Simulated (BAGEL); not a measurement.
# [CuF4]− (SMILES [F][Cu-]([F])([F])[F]): HF/6-31G(d) (density fitting with qzvpp-jkfit, spherical functions)

What is the vertical singlet–triplet gap of [CuF4]− at HF/6-31G* (density fitting with qzvpp-jkfit, spherical functions)? 

Program for the calculation: BAGEL 1.2.2.

## Step 1: Starting point

[CuF4]−: 5 atoms, total charge -1, spin state singlet. SMILES: `[F][Cu-]([F])([F])[F]`. Geometry: a GFN2-xTB relaxation, a rough one for these elements and not checked as a minimum.

Bond lengths: Cu1–F2 1.710 Å, Cu1–F3 1.710 Å, Cu1–F4 1.710 Å, Cu1–F5 1.710 Å. Angles: F2–Cu1–F3 90.0°, F2–Cu1–F4 180.0°, F2–Cu1–F5 90.0°, F3–Cu1–F4 90.0°, F3–Cu1–F5 180.0°, F4–Cu1–F5 90.0°.

## Step 2: The energy at HF/6-31G(d) (density fitting with qzvpp-jkfit, spherical functions)

Contents of calc.json:

```json
{ "bagel": [

{
  "title": "molecule",
  "basis": "6-31gs.json",
  "df_basis": "qzvpp-jkfit",
  "angstrom": true,
  "geometry": [
    { "atom": "Cu", "xyz": [   -0.000070,    0.000020,    0.000110 ] },
    { "atom": "F", "xyz": [    1.709960,   -0.024440,    0.004380 ] },
    { "atom": "F", "xyz": [    0.024480,    1.709950,    0.007330 ] },
    { "atom": "F", "xyz": [   -1.709960,    0.024470,   -0.004370 ] },
    { "atom": "F", "xyz": [   -0.024400,   -1.710000,   -0.007450 ] }
  ]
},
{
  "title": "hf",
  "charge": -1
},
{
  "title": "print",
  "file": "orbitals.molden",
  "orbitals": true
}

]}
```

The basis set 6-31G* is read from a file made from the Basis Set Exchange's data (not shown).

Run with:

```
$ BAGEL_NUM_THREADS=1 BAGEL calc.json > calc.out
```

What it wrote:

```text
* using 1 threads per process

  ===============================================================
  ===============================================================

  *** Geometry ***

  { "atom" : "Cu", "xyz" : [     -0.000132,      0.000038,      0.000208 ] },
  { "atom" : "F", "xyz" : [      3.231356,     -0.046185,      0.008277 ] },
  { "atom" : "F", "xyz" : [      0.046260,      3.231337,      0.013852 ] },
  { "atom" : "F", "xyz" : [     -3.231356,      0.046242,     -0.008258 ] },
  { "atom" : "F", "xyz" : [     -0.046109,     -3.231432,     -0.014078 ] },

  Number of auxiliary basis functions:      572

  Since a DF basis is specified, we compute 2- and 3-index integrals:
    o Being stored without compression. Storage requirement is 0.037 GB

  Number of basis functions:       90
  Number of electrons      :       65

    * METHOD: MOLECULE                             0.38

  *** RHF ***

  === Nuclear Repulsion ===
   419.0035735180

      * DIIS with orbital gradients will be used.

  === RHF iteration (6-31gs.json) ===
      0      -2036.05819481          0.02254838           0.12
      1      -2036.33092047          0.01518430           0.11
      2      -2036.44715120          0.00325926           0.11
      3      -2036.45737548          0.00271892           0.11
      4      -2036.46338819          0.00030418           0.12
      5      -2036.46354617          0.00008020           0.11
      6      -2036.46355501          0.00001125           0.11
      7      -2036.46355523          0.00000248           0.11
      8      -2036.46355524          0.00000093           0.12
      9      -2036.46355524          0.00000026           0.12
     10      -2036.46355524          0.00000005           0.12
     11      -2036.46355524          0.00000002           0.12
     12      -2036.46355524          0.00000001           0.12
    * SCF iteration converged.

    * Permanent dipole moment:
           (    0.000388,    -0.000175,    -0.000435) a.u.

    * METHOD: HF                                   1.75

    * METHOD: PRINT                                0.02

  ===============================================================
```

It took 2.3 s on 1 thread of Arm Neoverse V1, shared host; peak memory 0.15 GiB.

## Step 3: The triplet, same level

Contents of input.json:

```json
{ "bagel" : [

{
  "title" : "molecule",
  "basis" : "6-31gs.json",
  "df_basis" : "qzvpp-jkfit",
  "angstrom" : "true",
  "geometry" : [
    { "atom" : "Cu", "xyz" : [      -0.000070,       0.000020,       0.000110 ] },
    { "atom" : "F", "xyz" : [       1.709960,      -0.024440,       0.004380 ] },
    { "atom" : "F", "xyz" : [       0.024480,       1.709950,       0.007330 ] },
    { "atom" : "F", "xyz" : [      -1.709960,       0.024470,      -0.004370 ] },
    { "atom" : "F", "xyz" : [      -0.024400,      -1.710000,      -0.007450 ] }
  ]
},

{
  "title" : "uhf",
  "charge" : -1,
  "nopen" : 2
},

{
  "title" : "print",
  "file" : "orbitals.molden",
  "orbitals" : "true"
}

]}
```

The basis set 6-31G* is read from a file made from the Basis Set Exchange's data (not shown).

Run with:

```
$ BAGEL_NUM_THREADS=1 BAGEL input.json > input.out
```

What it wrote:

```text
* using 1 threads per process

  ===============================================================
  ===============================================================

  *** Geometry ***

  { "atom" : "Cu", "xyz" : [     -0.000132,      0.000038,      0.000208 ] },
  { "atom" : "F", "xyz" : [      3.231356,     -0.046185,      0.008277 ] },
  { "atom" : "F", "xyz" : [      0.046260,      3.231337,      0.013852 ] },
  { "atom" : "F", "xyz" : [     -3.231356,      0.046242,     -0.008258 ] },
  { "atom" : "F", "xyz" : [     -0.046109,     -3.231432,     -0.014078 ] },

  Number of auxiliary basis functions:      572

  Since a DF basis is specified, we compute 2- and 3-index integrals:
    o Being stored without compression. Storage requirement is 0.037 GB

  Number of basis functions:       90
  Number of electrons      :       65

    * METHOD: MOLECULE                             0.38

  *** Open-shell HF ***

  === Nuclear Repulsion ===
   419.0035735180

      * DIIS with orbital gradients will be used.

  === UHF iteration (6-31gs.json) ===
      0      -2035.80347246          0.05064054           0.24
      1      -2036.09063875          0.04458911           0.24
      2      -2036.21844600          0.03139479           0.24
      3      -2036.34908451          0.00349646           0.24
      4      -2036.35332748          0.00130486           0.24
      5      -2036.35453428          0.00022151           0.24
      6      -2036.35457248          0.00004366           0.24
      7      -2036.35457862          0.00002215           0.24
      8      -2036.35457986          0.00002608           0.24
      9      -2036.35457813          0.00001424           0.23
     10      -2036.35457773          0.00000911           0.23
     11      -2036.35457782          0.00000520           0.24
     12      -2036.35457788          0.00000592           0.24
     13      -2036.35457783          0.00000509           0.24
     14      -2036.35457775          0.00000290           0.24
     15      -2036.35457776          0.00000097           0.24
     16      -2036.35457776          0.00000082           0.24
     17      -2036.35457776          0.00000062           0.24
     18      -2036.35457776          0.00000072           0.24
     19      -2036.35457776          0.00000069           0.24
     20      -2036.35457776          0.00000067           0.24
     21      -2036.35457776          0.00000079           0.24
     22      -2036.35457776          0.00000077           0.24
     23      -2036.35457776          0.00000082           0.24
     24      -2036.35457776          0.00000088           0.24
     25      -2036.35457776          0.00000102           0.23
     26      -2036.35457776          0.00000062           0.23
     27      -2036.35457776          0.00000052           0.23
     28      -2036.35457776          0.00000038           0.23
     29      -2036.35457776          0.00000027           0.23
     30      -2036.35457776          0.00000019           0.23
     31      -2036.35457776          0.00000013           0.23
     32      -2036.35457776          0.00000012           0.24
     33      -2036.35457776          0.00000010           0.24
     34      -2036.35457776          0.00000010           0.23
     35      -2036.35457776          0.00000010           0.24
     36      -2036.35457776          0.00000011           0.24
     37      -2036.35457776          0.00000008           0.23
     38      -2036.35457776          0.00000006           0.24
     39      -2036.35457776          0.00000004           0.23
     40      -2036.35457776          0.00000003           0.24
     41      -2036.35457776          0.00000003           0.23
     42      -2036.35457776          0.00000003           0.24
     43      -2036.35457776          0.00000002           0.23
     44      -2036.35457776          0.00000003           0.25
     45      -2036.35457776          0.00000003           0.23
     46      -2036.35457776          0.00000002           0.24
     47      -2036.35457776          0.00000001           0.23
     48      -2036.35457776          0.00000001           0.24
     49      -2036.35457776          0.00000001           0.24
     50      -2036.35457776          0.00000001           0.24
     51      -2036.35457776          0.00000001           0.24
     52      -2036.35457776          0.00000001           0.23
    * SCF iteration converged.

    * S^2 (UHF) is 2.0345

    * Permanent dipole moment:
           (    0.000823,    -0.000169,    -0.000353) a.u.

    * METHOD: UHF                                 12.81

    * METHOD: PRINT                                0.02

  ===============================================================
```

Wall time 14 s (1 thread of Arm Neoverse V1, shared host); peak memory 0.15 GiB.

## Step 4: Results

At HF/6-31G* (density fitting with qzvpp-jkfit, spherical functions):

| quantity | value |
| --- | --- |
| singlet: total energy | -2036.46356 Eh |
| singlet: HOMO energy | -9.31 eV |
| singlet: LUMO energy | 7.10 eV |
| singlet: HOMO–LUMO gap (to an unbound level, set by the basis) | 16.42 eV |
| triplet: total energy | -2036.35458 Eh |
| triplet: ⟨S²⟩ | 2.034 |
| vertical energy of the triplet above the singlet | 2.965 eV |

In words: At this shape the triplet lies 2.97 eV (286 kJ/mol) above the singlet.
